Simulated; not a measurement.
# SrB: a trial structure relaxed, part 2 of 3

Aim: relax SrB from this start, FeB type (Pnma, No. 62), and see where it ends.

DFT PBE, scalar-relativistic, plane waves, PAW.

## 4. Rough relaxation on the coarse mesh

Contents of input.yaml:

```yaml
crystal:
  lattice:
    - [7.582185689, 0.0, 0.0]
    - [0.0, 3.2747672158, 0.0]
    - [0.0, 0.0, 7.5443798139]
  atoms:
    - { symbol: Sr, position: [0.2087955062, 0.25, 0.2084872324] }
    - { symbol: Sr, position: [0.7912044938, 0.75, 0.7915127676] }
    - { symbol: Sr, position: [0.2912044938, 0.75, 0.7084872324] }
    - { symbol: Sr, position: [0.7087955062, 0.25, 0.2915127676] }
    - { symbol: B, position: [0.0040259712, 0.25, 0.5224395816] }
    - { symbol: B, position: [0.9959740288, 0.75, 0.4775604184] }
    - { symbol: B, position: [0.4959740288, 0.75, 0.0224395816] }
    - { symbol: B, position: [0.5040259712, 0.25, 0.9775604184] }
basis:
  ecutwfc: 420
kpoints:
  mp_grid: { grid: [2, 6, 2] }
hamiltonian:
  xc: pbe
scf:
  occupations: { method: gaussian, width: 0.1 }
  lower_state_search: "off"
output:
  forces: true
  stress: true
  eigenvalues: true
relax:
  adjacent_minimum: "off"
  f_tol: 0.04
  max_steps: 70
  cell: { stress_tol: 0.4 }
```

On the command line:

```
$ dft run input.yaml --threads 1 --pin off --max-ram 2560MiB --backend cpu --events-out ev --progress --plain --runs-dir out
```

The program printed:

```text
Warning: RAYON_NUM_THREADS=1 ignored (pool sized by the plan → 1); use --threads N
Engine: dft, aarch64-unknown-linux-gnu
Pseudopotentials: kind: paw
Pseudopotential: Sr, paw, valence charge 10, recommended cutoff 420 eV (normal), Sr.paw
Pseudopotential: B, paw, valence charge 3, recommended cutoff 420 eV (normal), B.paw
Functional definition: PBE
  parameter kappa = 0.804
  parameter beta = 0.06672455060314922
  exchange = pbe_x(kappa = kappa, mu = beta*pi^2/3)
  correlation = pbe_c(beta = beta)
Crystal: 8 atoms, lattice volume = 187.326 Å³
Basis set: ecut = 420 eV, 3711 PW (Γ), exchange–correlation on 108×48×108 points (8 copies of the dense FFT grid, shifted against one another)
Bands: 34, of which v1, the nominal top of the filled ones, is band 26 counted from 1 (25 counted from 0)
Symmetry: 8 space group operations
Space group: Pnma (ITA 62), of the structure as read, at distance tolerance 5.7e-5 Å
k-points: 16 of 24
Non-local potential: Sr, projectors of the file, l = 0: 3, l = 1: 2, l = 2: 2
Non-local potential: B, projectors of the file, l = 0: 2, l = 1: 2, l = 2: 1
PAW form: soft (Blöchl's): semilocal exchange-correlation on the pseudo side does not see the compensation charge
PAW one-centre angular grid: Sr, 110 points (default); XC on 64 Gauss nodes
PAW one-centre angular grid: B, 110 points (default); XC on 64 Gauss nodes
Initial density: superposition of atomic densities (neutral atoms: chi_scale 0, normalization atom), corrected by the library's trained network
Initial wavefunctions: pseudopotential atomic-orbital guess
Functional: x = pbe(κ = 0.804, μ = 0.2195149727645171), c = pbe(β = 0.06672455060314922)
SCF iter   1: F=—  HF=-14800.513839 eV  |F-HF|=—  |Δ(HF+E_count)|=         —  Δρ=3.25e-3  dr2=6.63e-2  ethr=1.77e-3  ⟨swp⟩=11.6  Hψ=3473  notcnv=0
preconditioner: auto → Kerker (q_TF=auto, 2.204 Å⁻¹)  [metal: Δε(μ)=0.085 eV  Ē_g=5.327 eV  σ=0.100 eV  W_gap=0.39  n_scr=30 (ndim 8)  ℏωp=12.1 eV  f_vac=0.000  D(μ)=3.27/eV (n_scr^D=12)]
SCF iter   2: F=—  HF=-14800.507770 eV  |F-HF|=—  |Δ(HF+E_count)|=   6.07e-3  Δρ=2.16e-3  dr2=3.02e-2  ethr=1.27e-4  ⟨swp⟩=1.5  Hψ=752  notcnv=0  defer=1
SCF iter   3: F=—  HF=-14800.502413 eV  |F-HF|=—  |Δ(HF+E_count)|=   5.36e-3  Δρ=4.93e-4  dr2=1.00e-3  ethr=5.81e-5  ⟨swp⟩=2.0  Hψ=590  notcnv=0  defer=1
SCF iter   4: F=—  HF=-14800.502192 eV  |F-HF|=—  |Δ(HF+E_count)|=   2.21e-4  Δρ=1.38e-4  dr2=6.52e-5  ethr=1.93e-6  ⟨swp⟩=2.7  Hψ=898  notcnv=0  defer=1
SCF iter   5: F=—  HF=-14800.502428 eV  |F-HF|=—  |Δ(HF+E_count)|=   2.35e-4  Δρ=5.29e-5  dr2=8.12e-6  ethr=1.25e-7  ⟨swp⟩=2.1  Hψ=654  notcnv=0  defer=2
SCF iter   6: F=—  HF=-14800.502427 eV  |F-HF|=—  |Δ(HF+E_count)|=   3.49e-7  Δρ=1.19e-5  dr2=4.61e-7  ethr=1.56e-8  ⟨swp⟩=2.6  Hψ=823  notcnv=0  defer=2
SCF iter   7: F=-14800.502427 eV  HF=-14800.502427 eV  |F-HF|=1.07e-8  |Δ(HF+E_count)|=   6.60e-8  Δρ=4.23e-6  dr2=4.99e-8  ethr=1.92e-10  ⟨swp⟩=12.8  Hψ=3058  notcnv=0
SCF 1 converged in 7 iterations: F = -14800.502427 eV  dr2 = 4.99e-8
relax step   1: F+E_penalty+E_count = -14800.50242736 eV  Δ(F+E_penalty+E_count) = +0.000e0 eV  max|allowed force component| = 1.257e-1 eV/Å  Δτ_max = 0.0000 Å  P = +0.284 GPa  Ω = 187.326 Å³  (7 SCF iters, dr2 threshold 1.00e-7 eV, accepted)
Crystal: 8 atoms, lattice volume = 192.899 Å³
Basis set: ecut = 420 eV, 3771 PW (Γ), exchange–correlation on 108×48×108 points (8 copies of the dense FFT grid, shifted against one another)
Initial density: handed on by an earlier stage of this run
Initial wavefunctions: those handed on with the density
iter 1 solved again at ethr=8.25e-5 eV; its pass at ethr=3.10e-3 eV (dr2=4.29e-2 eV) is discarded
SCF iter   1: F=—  HF=-14800.506086 eV  |F-HF|=—  |Δ(HF+E_count)|=         —  Δρ=2.40e-3  dr2=4.48e-2  ethr=8.25e-5  ⟨swp⟩=2.4  Hψ=3389  notcnv=0
preconditioner: auto → Kerker (q_TF=auto, 2.193 Å⁻¹)  [metal: Δε(μ)=0.107 eV  Ē_g=5.239 eV  σ=0.100 eV  W_gap=0.46  n_scr=30 (ndim 8)  ℏωp=12.0 eV  f_vac=0.000  D(μ)=3.10/eV (n_scr^D=12)]
SCF iter   2: F=—  HF=-14800.499792 eV  |F-HF|=—  |Δ(HF+E_count)|=   6.29e-3  Δρ=1.21e-3  dr2=1.24e-2  ethr=8.25e-5  ⟨swp⟩=1.2  Hψ=562  notcnv=0
SCF iter   3: F=—  HF=-14800.497330 eV  |F-HF|=—  |Δ(HF+E_count)|=   2.46e-3  Δρ=2.68e-4  dr2=4.43e-4  ethr=2.38e-5  ⟨swp⟩=1.9  Hψ=606  notcnv=0
SCF iter   4: F=—  HF=-14800.497505 eV  |F-HF|=—  |Δ(HF+E_count)|=   1.76e-4  Δρ=7.75e-5  dr2=1.84e-5  ethr=8.52e-7  ⟨swp⟩=2.3  Hψ=726  notcnv=0
SCF iter   5: F=-14800.497505 eV  HF=-14800.497505 eV  |F-HF|=1.21e-7  |Δ(HF+E_count)|=   4.97e-7  Δρ=1.54e-5  dr2=7.36e-7  ethr=1.54e-9  ⟨swp⟩=7.5  Hψ=3225  notcnv=0
SCF 2 converged in 5 iterations: F = -14800.497505 eV  dr2 = 7.36e-7
relax step   2: F+E_penalty+E_count = -14800.49750469 eV  Δ(F+E_penalty+E_count) = +4.923e-3 eV  max|allowed force component| = 1.472e-1 eV/Å  Δτ_max = 0.0246 Å  P = -0.860 GPa  Ω = 192.899 Å³  energy of the carried Pulay correction = -1.843e-3 eV  (5 SCF iters, dr2 threshold 8.00e-7 eV, rejected (line search))
Crystal: 8 atoms, lattice volume = 189.811 Å³
Basis set: ecut = 420 eV, 3735 PW (Γ), exchange–correlation on 108×48×108 points (8 copies of the dense FFT grid, shifted against one another)
iter 1 solved again at ethr=2.33e-5 eV; its pass at ethr=3.10e-3 eV (dr2=1.21e-2 eV) is discarded
SCF iter   1: F=—  HF=-14800.516217 eV  |F-HF|=—  |Δ(HF+E_count)|=         —  Δρ=1.25e-3  dr2=1.23e-2  ethr=2.33e-5  ⟨swp⟩=2.1  Hψ=3027  notcnv=0
preconditioner: auto → Kerker (q_TF=auto, 2.199 Å⁻¹)  [metal: Δε(μ)=0.110 eV  Ē_g=5.390 eV  σ=0.100 eV  W_gap=0.46  n_scr=30 (ndim 8)  ℏωp=12.1 eV  f_vac=0.000  D(μ)=4.08/eV (n_scr^D=22)]
SCF iter   2: F=—  HF=-14800.514495 eV  |F-HF|=—  |Δ(HF+E_count)|=   1.72e-3  Δρ=5.53e-4  dr2=2.48e-3  ethr=2.33e-5  ⟨swp⟩=1.4  Hψ=573  notcnv=0
preconditioner: auto → Resta (q_TF=auto, 2.199 Å⁻¹)  ε∞=6.0  [insulator: Δε(μ)=0.121 eV  Ē_g=5.373 eV  σ=0.100 eV  W_gap=0.51  n_scr=30 (ndim 8)  ℏωp=12.1 eV  f_vac=0.000  D(μ)=3.97/eV (n_scr^D=22)  ε∞_Penn≈6.0]
SCF iter   3: F=—  HF=-14800.514021 eV  |F-HF|=—  |Δ(HF+E_count)|=   4.74e-4  Δρ=1.34e-4  dr2=9.02e-5  ethr=4.76e-6  ⟨swp⟩=1.9  Hψ=611  notcnv=0
SCF iter   4: F=—  HF=-14800.514000 eV  |F-HF|=—  |Δ(HF+E_count)|=   2.12e-5  Δρ=3.52e-5  dr2=4.23e-6  ethr=1.73e-7  ⟨swp⟩=2.1  Hψ=732  notcnv=0
SCF iter   5: F=—  HF=-14800.514243 eV  |F-HF|=—  |Δ(HF+E_count)|=   2.42e-4  Δρ=5.44e-6  dr2=6.61e-8  ethr=8.14e-9  ⟨swp⟩=2.3  Hψ=824  notcnv=0
SCF iter   6: F=—  HF=-14800.514243 eV  |F-HF|=—  |Δ(HF+E_count)|=   3.42e-8  Δρ=1.86e-6  dr2=1.14e-8  ethr=9.85e-12  ⟨swp⟩=8.6  Hψ=2899  notcnv=0
SCF iter   7: F=-14800.514243 eV  HF=-14800.514243 eV  |F-HF|=9.82e-11  |Δ(HF+E_count)|=   1.58e-9  Δρ=3.14e-7  dr2=3.19e-10  ethr=9.85e-12  ⟨swp⟩=5.0  Hψ=1917  notcnv=0
SCF 3 converged in 7 iterations: F = -14800.514243 eV  dr2 = 3.19e-10
relax step   3: F+E_penalty+E_count = -14800.51424260 eV  Δ(F+E_penalty+E_count) = -1.182e-2 eV  max|allowed force component| = 7.914e-2 eV/Å  Δτ_max = 0.0162 Å  P = -0.211 GPa  Ω = 189.811 Å³  energy of the carried Pulay correction = -8.283e-4 eV  (7 SCF iters, accepted)
Crystal: 8 atoms, lattice volume = 188.802 Å³
Basis set: ecut = 420 eV, 3699 PW (Γ), exchange–correlation on 108×48×108 points (8 copies of the dense FFT grid, shifted against one another)
iter 1 solved again at ethr=5.58e-6 eV; its pass at ethr=3.10e-3 eV (dr2=2.90e-3 eV) is discarded
SCF iter   1: F=—  HF=-14800.515926 eV  |F-HF|=—  |Δ(HF+E_count)|=         —  Δρ=9.64e-4  dr2=2.98e-3  ethr=5.58e-6  ⟨swp⟩=3.3  Hψ=3220  notcnv=0
preconditioner: auto → Kerker (q_TF=auto, 2.201 Å⁻¹)  [metal: Δε(μ)=0.107 eV  Ē_g=5.396 eV  σ=0.100 eV  W_gap=0.45  n_scr=30 (ndim 8)  ℏωp=12.1 eV  f_vac=0.000  D(μ)=3.80/eV (n_scr^D=20)]
SCF iter   2: F=—  HF=-14800.515252 eV  |F-HF|=—  |Δ(HF+E_count)|=   6.74e-4  Δρ=4.83e-4  dr2=6.27e-4  ethr=5.58e-6  ⟨swp⟩=2.0  Hψ=654  notcnv=0
SCF iter   3: F=—  HF=-14800.515064 eV  |F-HF|=—  |Δ(HF+E_count)|=   1.89e-4  Δρ=9.54e-5  dr2=4.28e-5  ethr=1.21e-6  ⟨swp⟩=2.0  Hψ=688  notcnv=0
SCF iter   4: F=—  HF=-14800.515294 eV  |F-HF|=—  |Δ(HF+E_count)|=   2.30e-4  Δρ=2.38e-5  dr2=2.59e-6  ethr=8.23e-8  ⟨swp⟩=2.0  Hψ=691  notcnv=0
SCF iter   5: F=-14800.515294 eV  HF=-14800.515294 eV  |F-HF|=1.22e-8  |Δ(HF+E_count)|=   2.98e-7  Δρ=4.24e-6  dr2=5.30e-8  ethr=7.76e-10  ⟨swp⟩=8.3  Hψ=2552  notcnv=0
SCF 4 converged in 5 iterations: F = -14800.515294 eV  dr2 = 5.30e-8
relax step   4: F+E_penalty+E_count = -14800.51529370 eV  Δ(F+E_penalty+E_count) = -1.051e-3 eV  max|allowed force component| = 9.573e-3 eV/Å  Δτ_max = 0.0063 Å  P = +0.196 GPa  Ω = 188.802 Å³  energy of the carried Pulay correction = -4.931e-4 eV  (5 SCF iters, dr2 threshold 4.04e-7 eV, accepted)
Crystal: 8 atoms, lattice volume = 189.291 Å³
iter 1 solved again at ethr=1.49e-6 eV; its pass at ethr=3.10e-3 eV (dr2=7.76e-4 eV) is discarded
SCF iter   1: F=—  HF=-14800.516370 eV  |F-HF|=—  |Δ(HF+E_count)|=         —  Δρ=4.44e-4  dr2=8.26e-4  ethr=1.49e-6  ⟨swp⟩=3.2  Hψ=3083  notcnv=0
preconditioner: auto → Kerker (q_TF=auto, 2.200 Å⁻¹)  [metal: Δε(μ)=0.104 eV  Ē_g=5.368 eV  σ=0.100 eV  W_gap=0.43  n_scr=30 (ndim 8)  ℏωp=12.1 eV  f_vac=0.000  D(μ)=3.69/eV (n_scr^D=20)]
SCF iter   2: F=—  HF=-14800.516208 eV  |F-HF|=—  |Δ(HF+E_count)|=   1.62e-4  Δρ=2.05e-4  dr2=1.38e-4  ethr=1.49e-6  ⟨swp⟩=1.9  Hψ=632  notcnv=0
SCF iter   3: F=—  HF=-14800.516162 eV  |F-HF|=—  |Δ(HF+E_count)|=   4.56e-5  Δρ=3.98e-5  dr2=2.93e-6  ethr=2.65e-7  ⟨swp⟩=2.0  Hψ=686  notcnv=0
SCF iter   4: F=-14800.516162 eV  HF=-14800.516162 eV  |F-HF|=5.00e-8  |Δ(HF+E_count)|=   4.29e-7  Δρ=8.16e-6  dr2=1.88e-7  ethr=1.54e-9  ⟨swp⟩=8.4  Hψ=2712  notcnv=0
SCF 5 converged in 4 iterations: F = -14800.516162 eV  dr2 = 1.88e-7
relax step   5: F+E_penalty+E_count = -14800.51616184 eV  Δ(F+E_penalty+E_count) = -8.681e-4 eV  max|allowed force component| = 1.652e-3 eV/Å  Δτ_max = 0.0033 Å  P = +0.008 GPa  Ω = 189.291 Å³  energy of the carried Pulay correction = -6.559e-4 eV  (4 SCF iters, dr2 threshold 8.00e-7 eV, accepted)
Initial wavefunctions: pseudopotential atomic-orbital guess (no wavefunctions were taken with the density)
iter 1 solved again at ethr=7.37e-7 eV; its pass at ethr=3.10e-3 eV (dr2=3.83e-4 eV) is discarded
SCF iter   1: F=—  HF=-14800.516540 eV  |F-HF|=—  |Δ(HF+E_count)|=         —  Δρ=1.83e-5  dr2=3.65e-7  ethr=7.37e-7  ⟨swp⟩=3.8  Hψ=4885  notcnv=0
eigensolver tolerance schedule: the retry pair's looser diagonalisation over-reported the residual by 1049.16 of it (diagonalisation noise at 0.33 of the residual, at the tolerance the schedule requests for it); recorded, not acted on — ethr = c·dr2/N_el stays at c = 1.0e-1
preconditioner: auto → Kerker (q_TF=auto, 2.200 Å⁻¹)  [metal: Δε(μ)=0.106 eV  Ē_g=5.376 eV  σ=0.100 eV  W_gap=0.44  n_scr=30 (ndim 8)  ℏωp=12.1 eV  f_vac=0.000  D(μ)=3.77/eV (n_scr^D=20)]
SCF iter   2: F=—  HF=-14800.516771 eV  |F-HF|=—  |Δ(HF+E_count)|=   2.31e-4  Δρ=1.04e-5  dr2=9.32e-8  ethr=7.02e-10  ⟨swp⟩=3.1  Hψ=1185  notcnv=0
SCF iter   3: F=—  HF=-14800.516771 eV  |F-HF|=—  |Δ(HF+E_count)|=   2.66e-7  Δρ=2.21e-6  dr2=1.18e-8  ethr=1.79e-10  ⟨swp⟩=2.0  Hψ=710  notcnv=0
SCF iter   4: F=-14800.516771 eV  HF=-14800.516771 eV  |F-HF|=5.66e-10  |Δ(HF+E_count)|=   4.86e-9  Δρ=7.44e-7  dr2=1.31e-9  ethr=9.85e-12  ⟨swp⟩=9.2  Hψ=2552  notcnv=0
SCF 6 converged in 4 iterations: F = -14800.516771 eV  dr2 = 1.31e-9
relax step   6: F+E_penalty+E_count = -14800.51677082 eV  Δ(F+E_penalty+E_count) = -6.090e-4 eV  max|allowed force component| = 1.653e-3 eV/Å  Δτ_max = 0.0000 Å  P = +0.012 GPa  Ω = 189.291 Å³  stress off target by 2.22e-2 GPa  SCF on the basis re-selected at this cell (its energy is not comparable with the rows above)  (4 SCF iters)
basis re-selected at this cell: Δ(F+E_penalty+E_count) = -6.090e-4 eV, ΔP = +0.004 GPa vs the last step (what re-selecting the basis moved, of the pressure what is left beyond the Pulay correction that the steps carried, after the strain that the cell walked since its last selection, with what the two solves' SCF thresholds leave and, on support functions, any second-order correction that the steps lacked; it is no measure of the basis error at this ecutwfc). This SCF's stress stands 2.22e-2 GPa from its target on what of the cell is left free (relax.cell.stress_tol is 4.00e-1 GPa) and its largest allowed force component is 1.65e-3 eV/Å (relax.f_tol is 4.00e-2 eV/Å): within both
SCF converged after 4 iterations
Free energy (F): -14800.516771 eV
Harris-Foulkes:  -14800.516771 eV  (|F-HF|=5.66e-10)
Internal energy: -14800.497935 eV  (E = F + TS)
E sigma→0 (E₀):  -14800.507353 eV
Entropy (-TS):   -0.018836 eV (-2.355 meV/atom)
Fermi energy:    7.439838 eV
--- Per-component energies (eV) ---
  E_band       = -400.583509
  E_kinetic    = 1165.823570
  E_local      = -2914.048327  (includes V_loc(G=0)·N_el)
  E_nonlocal   = 855.969918
  E_hartree    = 730.010201
  E_xc         = -817.839873
  E_vxc        = -795.558599  (∫ρ·V_xc dr)
  E_paw        = -11092.748641  (= ΣΔE_a)
  E_vpaw       = -172.790542  (= ΣTr[D̂ρ^β])
  E_aug_tail   = -0.000016  (compensation charges beyond the density's cutoff)
  E_ewald      = -2727.664766
  E_smearing   = -0.018836  (= −TS)
  E_closure    = -0.000000  (closes the sum)
  Σ components = -14800.516771   (vs F -14800.516771, Δ=0.00e0)
--- Forces (eV/Å), atoms counted from 1 ---
  atom   1  Sr    -0.00105653     0.00000000     0.00092728
  atom   2  Sr     0.00105653    -0.00000000    -0.00092728
  atom   3  Sr     0.00105653     0.00000000     0.00092728
  atom   4  Sr    -0.00105653    -0.00000000    -0.00092728
  atom   5  B     -0.00165304    -0.00000000    -0.00000587
  atom   6  B      0.00165304     0.00000000     0.00000587
  atom   7  B      0.00165304    -0.00000000    -0.00000587
  atom   8  B     -0.00165304     0.00000000     0.00000587
  max |Σ_I F_I| component: 2.17e-19 eV/Å
--- Stress (GPa, compression-positive) ---
        0.005933      -0.000000       0.000000
       -0.000000       0.022231       0.000000
        0.000000       0.000000       0.008175
  P = ⅓ Tr σ = 0.0121 GPa (0.121 kbar)
--- Band table (eV; the first three rows and the last of 16) ---
  k-point 0: bands = ["-28.3428", "-28.3283", "-28.3221", "-28.3102", "-10.5558", "-10.5060", "-10.4871", "-10.4315", "-10.2683", "-10.2170", "-10.1909", "-10.1191", "-9.9837", "-9.9601", "-9.9592", "-9.9416", "-2.2717", "-1.4576", "3.5245", "3.5704", "4.3284", "4.4817", "5.0303", "5.0825", "5.3598", "7.1811", "7.7488", "7.9394", "8.3980", "8.5699", "8.7043", "9.0861", "9.3191", "11.1644"]
  k-point 1: bands = ["-28.3356", "-28.3356", "-28.3161", "-28.3161", "-10.5280", "-10.5280", "-10.3682", "-10.3682", "-10.3289", "-10.3289", "-10.1681", "-10.1681", "-9.9719", "-9.9719", "-9.9504", "-9.9504", "-1.8847", "-1.8847", "4.0640", "4.0640", "4.2593", "4.2593", "4.4038", "4.4038", "6.5815", "6.5815", "8.0462", "8.0462", "8.1098", "8.1098", "8.5917", "8.5917", "10.8912", "10.8912"]
  k-point 2: bands = ["-28.3109", "-28.2983", "-28.2908", "-28.2804", "-10.5057", "-10.4468", "-10.4453", "-10.3806", "-10.2896", "-10.2730", "-10.2566", "-10.2425", "-10.2387", "-10.1929", "-10.1538", "-10.0900", "-1.9727", "-1.2624", "3.4443", "3.5095", "4.0114", "4.0171", "5.1951", "5.2644", "5.8561", "7.3218", "8.6265", "8.8245", "8.9577", "9.1165", "9.2043", "9.3195", "9.8084", "10.1064"]
  k-point 15: bands = ["-28.2009", "-28.2009", "-28.2009", "-28.2009", "-11.0911", "-11.0911", "-11.0911", "-11.0911", "-10.2400", "-10.2400", "-10.2400", "-10.2400", "-10.1236", "-10.1236", "-10.1236", "-10.1236", "0.2691", "0.2691", "0.2691", "0.2691", "6.5167", "6.5167", "6.5167", "6.5167", "6.7253", "6.7253", "6.7253", "6.7253", "8.6546", "8.6546", "8.6546", "8.6546", "10.8300", "10.8300"]
--- Relaxed structure (5 steps of the walk, 4 accepted, 1 SCFs on fresh bases) ---
  F+E_penalty+E_count = -14800.51677082 eV   max|allowed force component| = 1.653e-3 eV/Å   (the final SCF, on the basis selected at the relaxed cell)
  cell:  # Å, volume = 189.2911 Å³
    - [7.6058194183397445, -3.1901574388492144e-35, 3.987696798561518e-36]
    - [-1.3778379246422463e-35, 3.2645944346140316, 1.3419394063092594e-18]
    - [3.9678135652450615e-36, 3.091548162443445e-18, 7.623508158037043]
  atoms:
    - { symbol: Sr, position: [0.20679046703464557, 0.25000000000000006, 0.20671011809084305] }
    - { symbol: Sr, position: [0.7932095329653543, 0.75, 0.7932898819091571] }
    - { symbol: Sr, position: [0.2932095329653544, 0.75, 0.7067101180908432] }
    - { symbol: Sr, position: [0.7067904670346455, 0.25000000000000006, 0.293289881909157] }
    - { symbol: B, position: [0.0037410294392547874, 0.25000000000000006, 0.5200299001191638] }
    - { symbol: B, position: [0.996258970560745, 0.75, 0.4799700998808363] }
    - { symbol: B, position: [0.49625897056074514, 0.75, 0.02002990011916383] }
    - { symbol: B, position: [0.5037410294392548, 0.25000000000000006, 0.9799700998808364] }
```

Wall time 35 s (1 thread of Arm Neoverse V2, shared host); peak memory 0.41 GiB.

Step by step:

```csv
step,energy from step 1 (eV/cell),largest force component (eV/Å),pressure (GPa),volume (Å³)
1,0.0000,0.1257,0.28,187.33
2,0.0049,0.1472,-0.86,192.90
3,-0.0118,0.0791,-0.21,189.81
4,-0.0129,0.0096,0.20,188.80
5,-0.0137,0.0017,0.01,189.29
6,-0.0143,0.0017,0.01,189.29
```

Step 1 is the start. Step 6 repeats the geometry before it on a plane-wave basis chosen anew for that cell, so its energy need not be comparable with the rows above. Step 2 was tried and not accepted.

|  | before | after | change |
| --- | --- | --- | --- |
| a (Å) | 7.582 | 7.606 | +0.3 % |
| b (Å) | 3.275 | 3.265 | -0.3 % |
| c (Å) | 7.544 | 7.624 | +1.0 % |
| volume (Å³/atom) | 23.42 | 23.66 | +1.0 % |
| shortest distance (Å) | 1.673 | 1.662 | -0.7 % |
| space group (0.01 Å) | Pnma | Pnma | same |

The run keeps the 8 symmetry operations of the start, so it could not have lowered the symmetry.

(Part 2 of 3 ends here.)
